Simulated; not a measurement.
# TlSe: the cost of one run

Computed with an electronic-structure code (DFT PBE, scalar-relativistic, plane waves, PAW, unless a step's input says otherwise).

## Step 1: The starting structure

It takes space group Fd-3m (No. 227, cubic). Conventional cell: a = 8.125 Å, b = 8.125 Å, c = 8.125 Å, α = 90.00°, β = 90.00°, γ = 90.00°. Tl (site symmetry -43m) has 4 Tl at 3.52 Å and 4 Se at 3.52 Å in its first shell of neighbours. Se (site symmetry -43m) is surrounded by 4 Tl at 3.52 Å and 4 Se at 3.52 Å.

Structure file:

```
CELL_PARAMETERS angstrom
0.00000 4.06251 4.06251
4.06251 0.00000 4.06251
4.06251 4.06251 0.00000
ATOMIC_POSITIONS crystal
Tl 0.00000 0.00000 0.00000
Tl 0.25000 0.25000 0.25000
Se 0.50000 0.50000 0.50000
Se 0.75000 0.75000 0.75000
```

Recipe of the guess: random cell by space group and Wyckoff sites (Fd-3m, No. 227). The dimensions are guesses.

## Step 2: A first look at the guess

Contents of input.yaml:

```yaml
crystal:
  lattice:
    - [0.0, 4.06250826, 4.06250826]
    - [4.06250826, 0.0, 4.06250826]
    - [4.06250826, 4.06250826, 0.0]
  atoms:
    - { symbol: Tl, position: [0.0, 0.0, 0.0] }
    - { symbol: Tl, position: [0.25, 0.25, 0.25] }
    - { symbol: Se, position: [0.5, 0.5, 0.5] }
    - { symbol: Se, position: [0.75, 0.75, 0.75] }
basis:
  ecutwfc: 420
kpoints:
  mp_grid: { grid: [4, 4, 4] }
hamiltonian:
  xc: pbe
scf:
  occupations: { method: gaussian, width: 0.1 }
  lower_state_search: "off"
output:
  forces: true
  stress: true
  eigenvalues: true
```

Command:

```console
$ dft run input.yaml --threads 1 --pin off --max-ram 2560MiB --backend cpu --events-out ev --progress --plain --runs-dir out
```

**Question.** How long does this run take on 1 thread of Intel Xeon 6975P-C (Granite Rapids), shared host, and how much memory does it need?

About 1.3 s, with a peak of 0.38 GiB.
